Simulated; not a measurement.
# LaP: strong compression, part 2 of 3

How does LaP (CsCl type) answer strong compression? Methods of the runs shown: PAW. Its runs: cell relaxed at zero pressure (PAW); volume scaled by 1 (PAW); volume scaled by 0.95 (PAW); volume scaled by 0.85 (PAW); volume scaled by 0.75 (PAW); volume scaled by 0.65 (PAW); volume scaled by 0.55 (PAW); volume scaled by 0.45 (PAW); volume scaled by 0.4 (PAW and PAW (core large)).

DFT PBE; a cell built from a prototype (CsCl type), not taken from measurement. Earlier steps stand in the parts before.

### 4 Volume scaled by 1, PAW

The input, input.yaml:

```yaml
crystal:
  lattice:
    - [3.6410816307, 0.0, 0.0]
    - [0.0, 3.6410816307, 0.0]
    - [0.0, 0.0, 3.6410816307]
  atoms:
    - { symbol: La, position: [0.0, 0.0, 0.0] }
    - { symbol: P, position: [0.5, 0.5, 0.5] }
kpoints:
  mp_grid: { grid: [11, 11, 11] }
  band_path:
    path:
      - [0.0, 0.0, 0.0]
      - [0.0, 0.5, 0.0]
      - [0.5, 0.5, 0.0]
      - [0.0, 0.0, 0.0]
      - [0.5, 0.5, 0.5]
      - [0.0, 0.5, 0.0]
      - [0.5, 0.5, 0.5]
      - [0.5, 0.5, 0.0]
    npoints: 8
scf:
  occupations: { method: fermi_dirac, width: 0.08 }
hamiltonian:
  xc: pbe
  pseudopotentials: { kind: paw }
output:
  forces: true
  stress: true
  eigenvalues: true
  populations: true
  dos: { projected: true, de: 0.2, e_range: [-14, 8] }
  write_density: true
  write_potential: true
  elf: true
  volumetric_format: npy
```

The run is started by

```bash
$ dft run input.yaml --threads 1 --pin off --max-ram 2048MiB --backend cpu --events-out ev --progress --plain --runs-dir out
```

The program printed, cut to the lines that bear on the results:

```text
La: projections on atomic orbitals take those of the free atom [Kr 4d10] 4f0 5s2 5p6 5d1 6s2, of charge +0.00 (hamiltonian.pseudopotentials.projection_atoms); the dataset's partial waves leave at most 1.9e-5 of an orbital's norm unspanned inside its sphere
[...]
Pseudopotentials: kind: paw
Pseudopotential: La, paw, valence charge 11, recommended cutoff 420 eV (normal)
Pseudopotential: P, paw, valence charge 5, recommended cutoff 420 eV (normal)
[...]
        0.000000       0.002245       0.000000
        0.000000       0.000000       0.002245
  P = ⅓ Tr σ = 0.0022 GPa (0.022 kbar)
--- Band table (eV; the first three rows and the last of 56) ---
  k-point 0: bands = ["-21.2192", "-4.5196", "-4.5196", "-4.5196", "1.2307", "10.5529", "10.5529", "11.4975", "11.4975", "11.4975", "13.5877", "13.5877"]
[...]
--- Löwdin populations: 2 sites ---
  site symbol       q [e]
     0     La     10.6592
     1      P      5.2984
  spilling = 0.002651 (of n_electrons = 16.000000)
```

Run time: 4.1 s. Hardware: 1 thread of Arm Neoverse V1, shared host; peak memory 0.33 GiB.

This run gives: pressure 0.00 GPa; no gap.

At the corners of the path (eV, zero at the Fermi level):

```tsv
point	band 5	band 6	band 7	band 8	band 9	band 10	band 11
Γ	-10.09	-0.77	-0.77	0.17	0.17	0.17	2.26
X	-8.45	-4.06	-0.89	-0.89	0.31	1.62	2.12
M	-9.14	-1.78	-1.78	0.13	0.28	2.21	2.21
Γ	-10.09	-0.77	-0.77	0.17	0.17	0.17	2.26
R	-8.07	-3.92	-3.92	-3.92	2.29	2.29	2.29
X	-8.45	-4.06	-0.89	-0.89	0.31	1.62	2.12
R	-8.07	-3.92	-3.92	-3.92	2.29	2.29	2.29
M	-9.14	-1.78	-1.78	0.13	0.28	2.21	2.21
```

States per cell in windows of 1 eV (zero at the Fermi level; grid of 0.20 eV, so sharp peaks spill over the borders):

```tsv
from	to	total	La 4f	P 3p	La 5d	P 3s
-10	-9	0.26	0.00	0.00	0.01	0.15
-9	-8	1.74	0.01	0.01	0.32	1.24
-8	-7	0.00	0.00	0.00	0.00	0.00
-7	-6	0.00	0.00	0.00	0.00	0.00
-6	-5	0.00	0.00	0.00	0.00	0.00
-5	-4	0.00	0.00	0.00	0.00	0.00
-4	-3	0.65	0.01	0.35	0.22	0.01
-3	-2	1.97	0.05	1.16	0.54	0.02
-2	-1	1.50	0.07	0.93	0.39	0.03
-1	0	1.84	0.14	1.17	0.44	0.02
0	1	1.03	0.09	0.15	0.75	0.00
1	2	1.75	0.73	0.06	0.85	0.00
```

Density in a lattice plane of the grid's cell (edges 3.64 and 3.64 Å, at 0.000 of the third edge), which holds La.

Ten even steps from '0' (0.07 e/Å³) to '9' (1.69 e/Å³):
```
889998531000000013589998
999997421000000012479999
999875310000000001357899
887653210000000001235678
555432100000000000123455
322211000000000000011222
111000000000000000000011
000000000000000000000000
000000000000000000000000
000000000000000000000000
000000000000000000000000
000000000000000000000000
111000000000000000000011
322211000000000000011222
555432100000000000123455
887653210000000001235678
999875310000000001357899
999997421000000012479999
889998531000000013589998
888998531000000013589988
```
Columns run along the first of these edges and rows up along the second, over one cell in 24 and 20 even steps from the bottom left corner. Atoms in the plane (fractional): La at (0.00, 0.00).

ELF in the same plane.

Ten even steps from ' ' (0.02) to '@' (0.84):
```
    --**@@@@@@##++::          ::++##@@@@@@**--  
--==**%%@@@@@@##==..          ..==##@@@@@@%%**==
##%%%%@@@@@@%%++::..          ..::++%%@@@@@@%%%%
@@@@@@@@@@%%++--..              ..--++%%@@@@@@@@
@@@@@@%%##++--....    ......    ....--++##%%@@@@
####**++==::....  ..............  ....::==++**##
==----::..................................::----
......        ......::::::::::......        ....
            ......::::::::::::::......          
            ......::::::::::::::......          
            ......::::::::::::::......          
......        ......::::::::::......        ....
==----::..................................::----
####**++==::....  ..............  ....::==++**##
@@@@@@%%##++--....    ......    ....--++##%%@@@@
@@@@@@@@@@%%++--..              ..--++%%@@@@@@@@
##%%%%@@@@@@%%++::..          ..::++%%@@@@@@%%%%
--==**%%@@@@@@##==..          ..==##@@@@@@%%**==
    --**@@@@@@##++::          ::++##@@@@@@**--  
    ::++%%@@@@%%++::          ::++%%@@@@%%++::  
```
Columns run along the first of these edges and rows up along the second, over one cell in 24 and 20 even steps from the bottom left corner. Atoms in the plane (fractional): La at (0.00, 0.00).

Both are smooth fields of the valence electrons: close to the nuclei they are not physical.

Maxima of ELF outside the ion cores: 0.84 in the shell around P, 1.0 Å from P.

### 5 Volume scaled by 0.95, PAW

The input, input.yaml:

```yaml
crystal:
  lattice:
    - [3.5793564583, 0.0, 0.0]
    - [0.0, 3.5793564583, 0.0]
    - [0.0, 0.0, 3.5793564583]
  atoms:
    - { symbol: La, position: [0.0, 0.0, 0.0] }
    - { symbol: P, position: [0.5, 0.5, 0.5] }
kpoints:
  mp_grid: { grid: [11, 11, 11] }
scf:
  occupations: { method: fermi_dirac, width: 0.08 }
hamiltonian:
  xc: pbe
  pseudopotentials: { kind: paw }
output:
  forces: true
  stress: true
  eigenvalues: true
  populations: true
```

The run is started by

```bash
$ dft run input.yaml --threads 1 --pin off --max-ram 2048MiB --backend cpu --events-out ev --progress --plain --runs-dir out
```

The program printed, cut to the lines that bear on the results:

```text
La: projections on atomic orbitals take those of the free atom [Kr 4d10] 4f0 5s2 5p6 5d1 6s2, of charge +0.00 (hamiltonian.pseudopotentials.projection_atoms); the dataset's partial waves leave at most 1.9e-5 of an orbital's norm unspanned inside its sphere
[...]
[... 3 set-up lines as earlier in the session ...]
[...]
        0.000000       4.190407       0.000000
        0.000000      -0.000000       4.190407
  P = ⅓ Tr σ = 4.1904 GPa (41.904 kbar)
--- Band table (eV; the first three rows and the last of 56) ---
  k-point 0: bands = ["-20.3792", "-3.6367", "-3.6367", "-3.6367", "1.7905", "11.1427", "11.1427", "12.2682", "12.2682", "12.2682", "14.4673", "14.4673"]
[...]
--- Löwdin populations: 2 sites ---
  site symbol       q [e]
     0     La     10.7218
     1      P      5.2348
  spilling = 0.002711 (of n_electrons = 16.000000)
```

Wall time 2.6 s (1 thread of Arm Neoverse V1, shared host); peak memory 0.33 GiB.

In short: pressure 4.19 GPa; no gap.

### 6 Volume scaled by 0.85, PAW

The input, input.yaml:

```yaml
crystal:
  lattice:
    - [3.4490809778, 0.0, 0.0]
    - [0.0, 3.4490809778, 0.0]
    - [0.0, 0.0, 3.4490809778]
  atoms:
    - { symbol: La, position: [0.0, 0.0, 0.0] }
    - { symbol: P, position: [0.5, 0.5, 0.5] }
kpoints:
  mp_grid: { grid: [11, 11, 11] }
  band_path:
    path:
      - [0.0, 0.0, 0.0]
      - [0.0, 0.5, 0.0]
      - [0.5, 0.5, 0.0]
      - [0.0, 0.0, 0.0]
      - [0.5, 0.5, 0.5]
      - [0.0, 0.5, 0.0]
      - [0.5, 0.5, 0.5]
      - [0.5, 0.5, 0.0]
    npoints: 8
scf:
  occupations: { method: fermi_dirac, width: 0.08 }
hamiltonian:
  xc: pbe
  pseudopotentials: { kind: paw }
output:
  forces: true
  stress: true
  eigenvalues: true
  populations: true
  dos: { projected: true, de: 0.2, e_range: [-14, 8] }
  write_density: true
  write_potential: true
  elf: true
  volumetric_format: npy
```

The run is started by

```bash
$ dft run input.yaml --threads 1 --pin off --max-ram 2048MiB --backend cpu --events-out ev --progress --plain --runs-dir out
```

The program printed, cut to the lines that bear on the results:

```text
La: projections on atomic orbitals take those of the free atom [Kr 4d10] 4f0 5s2 5p6 5d1 6s2, of charge +0.00 (hamiltonian.pseudopotentials.projection_atoms); the dataset's partial waves leave at most 1.9e-5 of an orbital's norm unspanned inside its sphere
[...]
[... 3 set-up lines as earlier in the session ...]
[...]
        0.000000      16.402893       0.000000
        0.000000       0.000000      16.402893
  P = ⅓ Tr σ = 16.4029 GPa (164.029 kbar)
--- Band table (eV; the first three rows and the last of 56) ---
  k-point 0: bands = ["-18.4833", "-1.6148", "-1.6148", "-1.6148", "3.1302", "12.4947", "12.4947", "14.0861", "14.0861", "14.0861", "16.4865", "16.4865"]
[...]
--- Löwdin populations: 2 sites ---
  site symbol       q [e]
     0     La     10.8699
     1      P      5.0819
  spilling = 0.003012 (of n_electrons = 16.000000)
```

Run time: 3.1 s. Hardware: 1 thread of Arm Neoverse V1, shared host; peak memory 0.33 GiB.

Result: pressure 16.40 GPa; no gap.

Density in a lattice plane of the grid's cell (edges 3.45 and 3.45 Å, at 0.000 of the third edge), which holds La.

Ten even steps from ' ' (0.09 e/Å³) to '@' (1.72 e/Å³):
```
%%%%%%@@@@%%**==::              ::==**%%@@@@%%%%
%%@@@@@@@@##++--..              ..--++##@@@@@@@@
@@@@@@@@%%**==::..              ..::==**%%@@@@@@
@@%%%%##++==::..                  ..::==++##%%%%
****++==--::....                  ....::--==++**
------::....                          ....::----
........                                  ......
                                                
                                                
                                                
                                                
                                                
........                                  ......
------::....                          ....::----
****++==--::....                  ....::--==++**
@@%%%%##++==::..                  ..::==++##%%%%
@@@@@@@@%%**==::..              ..::==**%%@@@@@@
%%@@@@@@@@##++--..              ..--++##@@@@@@@@
%%%%%%@@@@%%**==::              ::==**%%@@@@%%%%
%%%%%%@@@@%%**==::..          ..::==**%%@@@@%%%%
```
Columns run along the first of these edges and rows up along the second, over one cell in 24 and 20 even steps from the bottom left corner. Atoms in the plane (fractional): La at (0.00, 0.00).

ELF in the same plane.

Ten even steps from '0' (0.02) to '9' (0.83):
```
002599986310001368999520
235799985210001258999753
778999863100000136899987
999998642100000124689999
999986421111111112468999
887653211111111111235678
554321111112221111112345
111100111222222211100111
000000112222222221100000
000000112222222221100000
000000112222222221100000
111100111222222211100111
554321111112221111112345
887653211111111111235678
999986421111111112468999
999998642100000124689999
778999863100000136899987
235799985210001258999753
002599986310001368999520
001489996310001369998410
```
Columns run along the first of these edges and rows up along the second, over one cell in 24 and 20 even steps from the bottom left corner. Atoms in the plane (fractional): La at (0.00, 0.00).

Both are smooth fields of the valence electrons: close to the nuclei they are not physical.

The highest ELF values outside the cores: 0.83 in the shell around P, 0.9 Å from P.

### 7 Volume scaled by 0.75, PAW

The input, input.yaml:

```yaml
crystal:
  lattice:
    - [3.3081422057, 0.0, 0.0]
    - [0.0, 3.3081422057, 0.0]
    - [0.0, 0.0, 3.3081422057]
  atoms:
    - { symbol: La, position: [0.0, 0.0, 0.0] }
    - { symbol: P, position: [0.5, 0.5, 0.5] }
kpoints:
  mp_grid: { grid: [11, 11, 11] }
scf:
  occupations: { method: fermi_dirac, width: 0.08 }
hamiltonian:
  xc: pbe
  pseudopotentials: { kind: paw }
output:
  forces: true
  stress: true
  eigenvalues: true
  populations: true
  write_density: true
  write_potential: true
  elf: true
  volumetric_format: npy
```

The run is started by

```bash
$ dft run input.yaml --threads 1 --pin off --max-ram 2048MiB --backend cpu --events-out ev --progress --plain --runs-dir out
```

The program printed, cut to the lines that bear on the results:

```text
La: projections on atomic orbitals take those of the free atom [Kr 4d10] 4f0 5s2 5p6 5d1 6s2, of charge +0.00 (hamiltonian.pseudopotentials.projection_atoms); the dataset's partial waves leave at most 1.9e-5 of an orbital's norm unspanned inside its sphere
[...]
[... 3 set-up lines as earlier in the session ...]
[...]
        0.000000      36.451827       0.000000
        0.000000      -0.000000      36.451827
  P = ⅓ Tr σ = 36.4518 GPa (364.518 kbar)
--- Band table (eV; the first three rows and the last of 56) ---
  k-point 0: bands = ["-16.2405", "0.8422", "0.8422", "0.8422", "4.8832", "14.1474", "14.1474", "16.3977", "16.3977", "16.3977", "18.9464", "18.9464"]
[...]
--- Löwdin populations: 2 sites ---
  site symbol       q [e]
     0     La     11.0590
     1      P      4.8821
  spilling = 0.003682 (of n_electrons = 16.000000)
```

Run time: 2.4 s. Hardware: 1 thread of Arm Neoverse V1, shared host; peak memory 0.32 GiB.

Read from it: pressure 36.45 GPa; no gap.

Density in a lattice plane of the grid's cell (edges 3.31 and 3.31 Å, at 0.000 of the third edge), which holds La.

Ten even steps from ' ' (0.13 e/Å³) to '@' (1.71 e/Å³):
```
%%%%%%@@@@%%##==::..          ..::==##%%@@@@%%%%
%%@@@@@@@@%%**--::..          ..::--**%%@@@@@@@@
@@@@@@@@%%**==::..              ..::==**%%@@@@@@
@@@@%%##**++--::..              ..::--++**##%%@@
####**++==--::..                  ..::--==++**##
====----::....                      ....::----==
::........                              ........
                                                
                                                
                                                
                                                
                                                
::........                              ........
====----::....                      ....::----==
####**++==--::..                  ..::--==++**##
@@@@%%##**++--::..              ..::--++**##%%@@
@@@@@@@@%%**==::..              ..::==**%%@@@@@@
%%@@@@@@@@%%**--::..          ..::--**%%@@@@@@@@
%%%%%%@@@@%%##==::..          ..::==##%%@@@@%%%%
%%%%%%@@@@@@##==::..          ..::==##@@@@@@%%%%
```
Columns run along the first of these edges and rows up along the second, over one cell in 24 and 20 even steps from the bottom left corner. Atoms in the plane (fractional): La at (0.00, 0.00).

ELF in the same plane.

Ten even steps from ' ' (0.02) to '@' (0.83):
```
    ::++%%@@@@@@**==..      ..==**@@@@@@%%++::  
::--++##@@@@@@%%++--..      ..--++%%@@@@@@##++--
**####%%@@@@%%##==::..      ..::==##%%@@@@%%####
@@@@@@@@@@%%##++--....      ....--++##%%@@@@@@@@
@@@@@@@@%%##++--..................--++##%%@@@@@@
@@@@%%##**==::......................::==**##%%@@
**++++==::::........::::::::::........::::==++++
::::::............::::::::::::::............::::
            ....::::::------::::::....          
            ....::::----------::::....          
            ....::::::------::::::....          
::::::............::::::::::::::............::::
**++++==::::........::::::::::........::::==++++
@@@@%%##**==::......................::==**##%%@@
@@@@@@@@%%##++--..................--++##%%@@@@@@
@@@@@@@@@@%%##++--....      ....--++##%%@@@@@@@@
**####%%@@@@%%##==::..      ..::==##%%@@@@%%####
::--++##@@@@@@%%++--..      ..--++%%@@@@@@##++--
    ::++%%@@@@@@**==..      ..==**@@@@@@%%++::  
    ..==%%@@@@@@##==..      ..==##@@@@@@%%==..  
```
Columns run along the first of these edges and rows up along the second, over one cell in 24 and 20 even steps from the bottom left corner. Atoms in the plane (fractional): La at (0.00, 0.00).

Both are smooth fields of the valence electrons: close to the nuclei they are not physical.

The highest ELF values outside the cores: 0.82 in the shell around P, 0.9 Å from P.

(Continued in part 3 of 3.)
